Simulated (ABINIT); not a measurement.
Input of an ABINIT 10.8.3 (patched build) run:

Contents of run.abi:

```
# Pseudopotentials
pp_dirpath "./"
pseudos "Dy.LDA_PW-JTH.xml, O.LDA_PW-JTH.xml"

# Structure
acell 3*1.0
rprim
     0.0000000000     4.7736507505     4.7736507505
     4.7736507505     0.0000000000     4.7736507505
     4.7736507505     4.7736507505     0.0000000000
ntypat 2
znucl 66 8
natom 2
typat 1 2
xred
     0.0000000000     0.0000000000     0.0000000000
     0.2500000000     0.2500000000     0.2500000000

# Plane-wave basis
ecut 25.0
pawecutdg 47.0

# k points
kptopt 1
ngkpt 6 6 6
nshiftk 1
shiftk 0.0 0.0 0.0

# Exchange and correlation
ixc 7

# Bands and occupations
nband 20
occopt 7
tsmear 0.00183747

# DFT+U
usepawu 1
lpawu 3 -1
upawu 6.0 0.0 eV
jpawu 0.0 0.0 eV

# SCF cycle
nstep 100
tolvrs 1.0e-9

# Output
iomode 3
prtwf 0
prteig 0
prtebands 0
prtvol 2
prtden 1
prtvha 1
prtvclmb 1
prtpot 1
```

Potentials or basis: JTH PAW LDA v2.0.

Launch:

```bash
$ abinit run.abi > log 2>&1
```

Task: Estimate the pressure.

Result: 15.6 GPa.

Task: Estimate the band gap on the k mesh.

Result: None (metal or under the smearing width).

Caveat: the run has no spin polarisation; U without spin polarisation on a metal has little footing. Spin polarisation is off, so any magnetic state and its effect on volume and gap are missing.

The LDA+U single point behind this (2 atoms in its input) needed 51 s of wall time on one thread of Arm Neoverse V1. The host was shared with other jobs, which can slow a run.
